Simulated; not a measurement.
SrP:

```
Sr P
1.0
     1.90915   -2.41687    0.00000
     1.90915    2.41687    0.00000
     0.00000    0.00000    6.45844
Sr P
1 1
Direct
  0.00000 0.00000 0.00000
  0.50000 0.50000 0.50000
```

The cell was built by a generator and needn't be a form met in nature.

```yaml
Program: an electronic-structure code
Task: single point
Functional: PBE
Potentials_or_basis: all-electron LAPW, scalar-relativistic
Cutoff: 159 eV (chosen from the basis error)
Basis_error_allowed: 0.001 eV/atom
k_mesh: 9 × 9 × 4
Occupations: fermi-dirac, width 0.05 eV
Spin: no spin polarisation
```

On this cell: pressure -2.9 GPa; largest force under 0.003 eV/Å; band gap on the k mesh none (metal or under the smearing width).

The same run follows on a disturbed copy (atoms moved at random, drawn with an rms of 0.05 Å):

```
Sr P
1.0
     1.90915   -2.41687    0.00000
     1.90915    2.41687    0.00000
     0.00000    0.00000    6.45844
Sr P
1 1
Direct
  0.00857 0.99501 0.00396
  0.51869 0.49582 0.50552
```

What does the disturbed cell give?

The energy (extrapolated to zero smearing) moves by +0.0 meV/atom; pressure -2.9 GPa; largest force 0.015 eV/Å; band gap on the k mesh none (metal or under the smearing width).

Forces in eV/Å, atoms in the order of the input:
```
Sr   0.008  0.001 -0.012
P   -0.008 -0.001  0.012
```

Stress tensor (GPa, compression positive):
```
  6.27   0.00   0.00
  0.00   3.59   0.00
  0.00   0.00 -18.55
```

Of two timed runs behind this (PBE single point; inputs of 2 atoms), the shorter took 21 s of wall time and the longer 52 s, on one thread of Intel Xeon Platinum 8488C (Sapphire Rapids). Launch command: `dft run input.yaml --threads 1 --pin off --max-ram 3072MiB --backend cpu --events-out ev --progress --plain --runs-dir out`. The hosts were shared, so the times are rough. The program was a development build.
